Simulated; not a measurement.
# C2H2BF (SMILES C#CBF): B3LYP/6-311+G(d,p)

What is the electronic atomisation energy of C2H2BF at B3LYP/6-311+G**? 

The results are computed with an electronic-structure code.

68 further runs of the same task are left out: 68 set aside as unsound or not needed. Runs told in other sessions of the task aren't counted.

## 1. The system as given

C2H2BF: 6 atoms, total charge 0, spin state singlet. As SMILES, `C#CBF`. Geometry: relaxed at PBE0-D4/def2-TZVP.

Bond lengths: C1–C2 1.206 Å, C2–B3 1.520 Å, B3–F4 1.320 Å, C1–H5 1.066 Å, B3–H6 1.195 Å. Angles: C1–C2–B3 177.2°, C2–B3–F4 119.6°, C2–C1–H5 179.5°, C2–B3–H6 122.2°, F4–B3–H6 118.2°.

## 2. The energy at B3LYP/6-311+G(d,p)

molecule.yaml

```yaml
crystal:
  periodic: [false, false, false]
  atoms:
    - {symbol: C, position_ang: [-0.021100, 0.988400, -1.258500]}
    - {symbol: C, position_ang: [0.000900, 0.222400, -0.327200]}
    - {symbol: B, position_ang: [0.026000, -0.684600, 0.891800]}
    - {symbol: F, position_ang: [0.064900, -1.994400, 0.729000]}
    - {symbol: H, position_ang: [-0.040400, 1.658500, -2.087600]}
    - {symbol: H, position_ang: [0.011700, -0.254300, 2.006400]}
basis:
  gaussian:
    orbitals: 6-311+G_st__st_.json
total_charge: 0
output: {orbitals: {seedname: orbitals}}
accuracy: high
hamiltonian:
  xc: {name: B3LYP}
```

The basis set 6-311+G** is read from a file made from the Basis Set Exchange's data (not shown).

The run is started by

```
dft run molecule.yaml --threads 1 --pin off --max-ram 2610MiB --events-out events.jsonl --progress --plain --runs-dir runs
```

Output:

```text
Warning: RAYON_NUM_THREADS=1 ignored (pool sized by the plan → 1); use --threads N
Functional definition: B3LYP
  name "B3LYP"
  parameter a0 = 0.2
  parameter ax = 0.72
  parameter ac = 0.81
  exchange = (1 - a0 - ax)*slater_x + ax*b88_x + a0*exact_x
  correlation = (1 - ac)*vwn_rpa_c + ac*lyp_c
1770 factors; integrals over basis functions are off by at most 3.4e-9 eV
mean field evaluation 1: about -5495.2198 eV, gradient 5.1e1 eV
mean field evaluation 2: about -5492.7755 eV, gradient 6.1e1 eV
mean field evaluation 4: about -5500.9141 eV, gradient 6.7e0 eV
mean field evaluation 8: about -5501.0180 eV, gradient 5.4e-1 eV
mean field evaluation 16: about -5501.0185 eV, gradient 7.8e-6 eV
mean field -5501.01850474 eV, -202.1587013250 hartree, gradient 7.0e-8 eV, S^2 0.000000; 0 other end points of the search recorded, 0 dependent functions left out
reference -5501.01854751 eV, -202.1587028969 hartree; 14, 14 occupied and 86, 86 virtual orbitals, 1770 factors
Total energy: -5501.01854751 eV, -202.1587028969 hartree
```

Run time: 6 s. Hardware: 1 thread of Arm Neoverse V1, shared host; peak memory 0.26 GiB.

## 3. The B atom, same level

molecule.yaml

```yaml
crystal:
  periodic: [false, false, false]
  atoms:
    - {symbol: B, position_ang: [0.000000, 0.000000, 0.000000]}
basis:
  gaussian: {orbitals: 6-311+G_st__st_.json}
magnetization: {spin_polarized: true, initial_magnetization: 1}
hamiltonian: {xc: {name: B3LYP}}
accuracy: high
```

The basis set 6-311+G** is read from a file made from the Basis Set Exchange's data (not shown).

Run the same way, it converges to -24.66247 Eh (log not shown).

## 4. The C atom

in.yaml

```yaml
crystal:
  periodic: [false, false, false]
  atoms:
    - {symbol: C, position_ang: [0.000000, 0.000000, 0.000000]}
basis:
  gaussian:
    orbitals: 6-311+G_st__st_.json
magnetization:
  spin_polarized: true
  initial_magnetization: 2
hamiltonian:
  xc: {name: B3LYP}
accuracy: high
```

The basis set 6-311+G** is read from a file made from the Basis Set Exchange's data (not shown).

Run the same way, it converges to -37.85727 Eh (log not shown).

## 5. The F atom, same level

in.yaml

```yaml
crystal:
  periodic: [false, false, false]
  atoms:
    - {symbol: F, position_ang: [0.000000, 0.000000, 0.000000]}
basis:
  gaussian: {orbitals: 6-311+G_st__st_.json}
hamiltonian: {xc: {name: B3LYP}}
accuracy: high
magnetization: {spin_polarized: true, initial_magnetization: 1}
```

The basis set 6-311+G** is read from a file made from the Basis Set Exchange's data (not shown).

Run the same way, it converges to -99.76058 Eh (log not shown).

## 6. The H atom

in.yaml

```yaml
crystal:
  periodic: [false, false, false]
  atoms:
    - symbol: H
      position_ang: [0.000000, 0.000000, 0.000000]
basis:
  gaussian:
    orbitals: 6-311+G_st__st_.json
magnetization:
  spin_polarized: true
  initial_magnetization: 1
hamiltonian:
  xc: {name: B3LYP}
accuracy: high
```

The basis set 6-311+G** is read from a file made from the Basis Set Exchange's data (not shown).

Run the same way, it converges to -0.50216 Eh (log not shown).

## 7. What came out

Level: B3LYP/6-311+G**.

| quantity | value |
| --- | --- |
| molecule: total energy | -202.15870 Eh |
| molecule: HOMO energy | -8.43 eV |
| molecule: LUMO energy | -2.18 eV |
| molecule: HOMO–LUMO gap | 6.24 eV |
| B atom: total energy | -24.66247 Eh |
| B atom: ⟨S²⟩ | 0.753 |
| C atom: total energy | -37.85727 Eh |
| C atom: ⟨S²⟩ | 2.003 |
| F atom: total energy | -99.76058 Eh |
| F atom: ⟨S²⟩ | 0.751 |
| H atom: total energy | -0.50216 Eh |
| H atom: ⟨S²⟩ | 0.750 |
| electronic atomisation energy | 27.669 eV |

In words: Taking the molecule apart into free atoms costs 27.67 eV (638 kcal/mol), before zero-point energy and without spin-orbit coupling.
